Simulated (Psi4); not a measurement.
# AlGeH4Cl (SMILES [Cl][AlH][GeH3]): B3LYP/def2-SVP

Aim: the vertical singlet–triplet gap of AlGeH4Cl at B3LYP/def2-SVP, from 2 runs. 

Program for the calculation: Psi4 1.11.

### 1 Starting point

AlGeH4Cl has 7 atoms, charge 0, and is taken as a singlet. SMILES: `[Cl][AlH][GeH3]`. Geometry: relaxed at PBE0-D4/def2-TZVP.

Bond lengths: Cl1–Al2 2.102 Å, Al2–Ge3 2.467 Å, Al2–H4 1.580 Å, Ge3–H5 1.540 Å, Ge3–H6 1.540 Å, Ge3–H7 1.540 Å. Angles: Cl1–Al2–Ge3 116.8°, Cl1–Al2–H4 116.5°, Ge3–Al2–H4 126.7°, Al2–Ge3–H5 111.0°, Al2–Ge3–H6 111.0°, Al2–Ge3–H7 112.3°, H5–Ge3–H6 107.2°, H5–Ge3–H7 107.6°, H6–Ge3–H7 107.6°.

### 2 The energy at B3LYP/def2-SVP

Input file alclgeh4.py:

```python
import psi4

psi4.set_memory('2200 MB')
psi4.set_num_threads(1)
psi4.set_output_file('psi4.out', False)

molecule = psi4.geometry("""
0 1
Cl    -4.72299250    -2.88598974    -0.23980625
Al    -0.80388949    -2.48442294     0.27306543
Ge     0.94694176     1.81375913    -0.17631145
H      0.71715106    -4.97375916     0.90706854
H      0.42651119     2.87710802    -2.83440021
H     -0.27212056     3.64036841     1.73250091
H      3.82423876     1.88462386     0.25152255
units bohr
symmetry c1
no_reorient
no_com
""")

psi4.set_options({
    'puream': True,
    'e_convergence': 1e-09,
    'd_convergence': 1e-08,
    'scf_type': 'pk',
    'dft_radial_points': 99,
    'dft_spherical_points': 590,
})

e, wfn = psi4.energy('b3lyp/def2-SVP', molecule=molecule, return_wfn=True)
psi4.oeprop(wfn, 'MULLIKEN_CHARGES', 'LOWDIN_CHARGES', 'QUADRUPOLE')
print(f'b3lyp/def2-SVP energy: {e:.10f} Eh')
for k, v in sorted(psi4.core.scalar_variables().items()):
    print(f'{k:45s} {v:18.10f}')
```

On the command line:

```console
python alclgeh4.py
```

psi4.out:

```text
[...]
  Running in c1 symmetry.
[...]
  Nuclear repulsion =  276.638620393276597
[...]
  Multiplicity = 1
[...]
  Nalpha       = 33
  Nbeta        = 33
[...]
    Number of basis functions: 88
[...]
   @RKS iter   1: -2780.11215020833833   -1.88380e+00   2.79054e-02 DIIS/ADIIS
[...]
   @RKS iter  12: -2781.69624145617172   -3.63798e-12   2.85218e-09 DIIS
[...]
    Orbital Energies [Eh]
    ---------------------
    Doubly Occupied:
       1A   -398.696413     2A   -101.490808     3A    -56.069427
       4A    -49.764211     5A    -44.298079     6A    -44.298041
       7A    -44.298000     8A     -9.446365     9A     -7.211151
      10A     -7.207912    11A     -7.206788    12A     -6.211637
      13A     -4.385156    14A     -4.385041    15A     -4.384830
      16A     -4.172510    17A     -2.732188    18A     -2.727029
      19A     -2.723882    20A     -1.208384    21A     -1.208303
      22A     -1.206600    23A     -1.205625    24A     -1.205586
      25A     -0.808337    26A     -0.557649    27A     -0.428373
      28A     -0.357343    29A     -0.347631    30A     -0.340611
      31A     -0.332371    32A     -0.332205    33A     -0.275980
[...]
  @RKS Final Energy: -2781.69624145617172
   => Energetics <=
    Nuclear Repulsion Energy =            276.6386203932765966
    One-Electron Energy =               -4421.1599433390110789
    Two-Electron Energy =                1465.4607261714506876
    DFT Exchange-Correlation Energy =    -102.6356446818871717
    Empirical Dispersion Energy =           0.0000000000000000
    VV10 Nonlocal Energy =                  0.0000000000000000
    Total Energy =                      -2781.6962414561712649
[...]
 Multipole Moments:
 ------------------------------------------------------------------------------------
     Multipole            Electronic (a.u.)      Nuclear  (a.u.)        Total (a.u.)
 ------------------------------------------------------------------------------------
 L = 1.  Multiply by 2.5417464519 to convert [e a0] to [Debye]
 Dipole X            :         56.1245860          -55.7435191            0.3810669
 Dipole Y            :         19.8960013          -19.8906905            0.0053108
 Dipole Z            :          6.1678010           -6.1121303            0.0556708
 Magnitude           :                                                    0.3851485
 L = 2.  Multiply by 1.3450342976 to convert [e a0^2] to [Debye ang]
 Quadrupole XX       :       -469.3146473          431.7037141          -37.6109332
 Quadrupole XY       :       -318.1196971          316.5198447           -1.5998525
[...]
  Mulliken Charges: (a.u.)
   Center  Symbol    Alpha    Beta     Spin     Total
       1    CL     8.63048  8.63048  0.00000 -0.26096
       2    AL     6.21475  6.21475  0.00000  0.57050
       3    GE    15.98284 15.98284  0.00000  0.03432
       4     H     0.57577  0.57577  0.00000 -0.15153
       5     H     0.53080  0.53080  0.00000 -0.06161
       6     H     0.53078  0.53078  0.00000 -0.06157
       7     H     0.53457  0.53457  0.00000 -0.06914
   Total alpha = 33.00000, Total beta = 33.00000, Total charge =  0.00000
  Lowdin Charges: (a.u.)
[...]
```

On the terminal:

```text
b3lyp/def2-SVP energy: -2781.6962414562 Eh
CURRENT ENERGY                                  -2781.6962414562
CURRENT REFERENCE ENERGY                        -2781.6962414562
DD SOLVATION ENERGY                                 0.0000000000
DFT FUNCTIONAL TOTAL ENERGY                     -2781.6962414562
DFT TOTAL ENERGY                                -2781.6962414562
DFT VV10 ENERGY                                     0.0000000000
DFT XC ENERGY                                    -102.6356446819
GRID ELECTRONS ALPHA                               32.9999993638
GRID ELECTRONS BETA                                32.9999993638
GRID ELECTRONS TOTAL                               65.9999987277
NUCLEAR REPULSION ENERGY                          276.6386203933
ONE-ELECTRON ENERGY                             -4421.1599433390
PCM POLARIZATION ENERGY                             0.0000000000
PE ENERGY                                           0.0000000000
SCF ITERATION ENERGY                            -2781.6962414562
SCF ITERATIONS                                     12.0000000000
SCF TOTAL ENERGY                                -2781.6962414562
TWO-ELECTRON ENERGY                              1465.4607261715
XC GRID RADIAL POINTS                              99.0000000000
XC GRID SPHERICAL POINTS                          590.0000000000
XC GRID TOTAL POINTS                           387704.0000000000
```

Wall time 15 s (1 thread of AMD EPYC 7R43 (Zen 3), shared host); peak memory 1 GiB.

### 3 The triplet at the same level

Input file alclgeh4.json:

```json
{
  "schema_name": "qcschema_input",
  "schema_version": 1,
  "molecule": {
    "schema_name": "qcschema_molecule",
    "schema_version": 2,
    "symbols": ["Cl", "Al", "Ge", "H", "H", "H", "H"],
    "geometry": [-4.7229925, -2.88598974, -0.23980625, -0.80388949, -2.48442294, 0.27306543, 0.94694176, 1.81375913, -0.17631145, 0.71715106, -4.97375916, 0.90706854, 0.42651119, 2.87710802, -2.83440021, -0.27212056, 3.64036841, 1.73250091, 3.82423876, 1.88462386, 0.25152255],
    "molecular_charge": 0,
    "molecular_multiplicity": 3,
    "fix_symmetry": "c1",
    "fix_com": true,
    "fix_orientation": true
  },
  "driver": "energy",
  "model": {
    "method": "b3lyp",
    "basis": "def2-SVP"
  },
  "keywords": {
    "reference": "uks",
    "puream": true,
    "e_convergence": 1e-09,
    "d_convergence": 1e-08,
    "scf_type": "pk",
    "dft_radial_points": 99,
    "dft_spherical_points": 590,
    "maxiter": 100
  }
}
```

On the command line:

```console
psi4 --qcschema alclgeh4.json -n 1 --memory 2200MB
```

stdout:

```text
[...]
  Running in c1 symmetry.
[...]
  Nuclear repulsion =  276.638620393276597
[...]
  Multiplicity = 3
[...]
  Nalpha       = 34
  Nbeta        = 32
[...]
    Number of basis functions: 88
[...]
   @UKS iter   1: -2779.79325299796392   -1.56490e+00   2.81945e-02 ADIIS/DIIS
[...]
   @UKS iter  17: -2781.54638399808164   -1.36424e-12   3.77285e-09 DIIS
[...]
   @S^2 Observed:                2.002932746E+00
[...]
    Orbital Energies [Eh]
    ---------------------
    Alpha Occupied:
       1A   -398.746368     2A   -101.496468     3A    -56.051129
       4A    -49.812995     5A    -44.348499     6A    -44.346409
       7A    -44.346156     8A     -9.451481     9A     -7.216688
      10A     -7.214196    11A     -7.211528    12A     -6.261666
      13A     -4.439577    14A     -4.433158    15A     -4.432398
      16A     -4.157173    17A     -2.714273    18A     -2.713812
      19A     -2.711021    20A     -1.260436    21A     -1.259025
      22A     -1.258859    23A     -1.253253    24A     -1.253082
      25A     -0.812865    26A     -0.601041    27A     -0.441264
      28A     -0.383582    29A     -0.379747    30A     -0.363587
      31A     -0.350106    32A     -0.333777    33A     -0.315245
      34A     -0.133284
[...]
  @UKS Final Energy: -2781.54638399808164
   => Energetics <=
    Nuclear Repulsion Energy =            276.6386203932765966
    One-Electron Energy =               -4419.5691356135412207
    Two-Electron Energy =                1463.9692232664667699
    DFT Exchange-Correlation Energy =    -102.5850920442830159
    Empirical Dispersion Energy =           0.0000000000000000
    VV10 Nonlocal Energy =                  0.0000000000000000
    Total Energy =                      -2781.5463839980816374
[...]
 Multipole Moments:
 ------------------------------------------------------------------------------------
     Multipole            Electronic (a.u.)      Nuclear  (a.u.)        Total (a.u.)
 ------------------------------------------------------------------------------------
 L = 1.  Multiply by 2.5417464519 to convert [e a0] to [Debye]
 Dipole X            :         56.4210837          -55.7435191            0.6775646
 Dipole Y            :         20.6356810          -19.8906905            0.7449905
 Dipole Z            :          6.0890017           -6.1121303           -0.0231286
 Magnitude           :                                                    1.0072932
[...]
```

The result, in JSON:

```text
{
 "driver": "energy",
 "model": {
  "method": "b3lyp",
  "basis": "def2-SVP"
 },
 "success": true,
 "return_result": -2781.5463839980816,
 "properties": {
  "calcinfo_nbasis": 88,
  "calcinfo_nmo": 88,
  "calcinfo_nalpha": 34,
  "calcinfo_nbeta": 32,
  "calcinfo_natom": 7,
  "nuclear_repulsion_energy": 276.6386203932766,
  "return_energy": -2781.5463839980816,
  "scf_one_electron_energy": -4419.569135613541,
  "scf_two_electron_energy": 1463.9692232664668,
  "scf_xc_energy": -102.58509204428302,
  "scf_dipole_moment": [0.6775646496432515, 0.744990496468322, -0.023128554270373414],
  "scf_total_energy": -2781.5463839980816,
  "scf_iterations": 17
 }
}
```

It took 30 s on 1 thread of AMD EPYC 7R43 (Zen 3), shared host; peak memory 1 GiB.

### 4 What came out

At B3LYP/def2-SVP:

| quantity | value |
| --- | --- |
| singlet: total energy | -2781.69624 Eh |
| singlet: dipole moment | 0.98 D |
| singlet: HOMO energy | -7.51 eV |
| singlet: LUMO energy | -2.05 eV |
| singlet: HOMO–LUMO gap | 5.46 eV |
| triplet: total energy | -2781.54638 Eh |
| triplet: dipole moment | 2.56 D |
| triplet: HOMO energy (highest over α and β) | -3.63 eV |
| triplet: ⟨S²⟩ | 2.003 |
| vertical energy of the triplet above the singlet | 4.078 eV |

In words: At this shape the triplet lies 4.08 eV (393 kJ/mol) above the singlet.
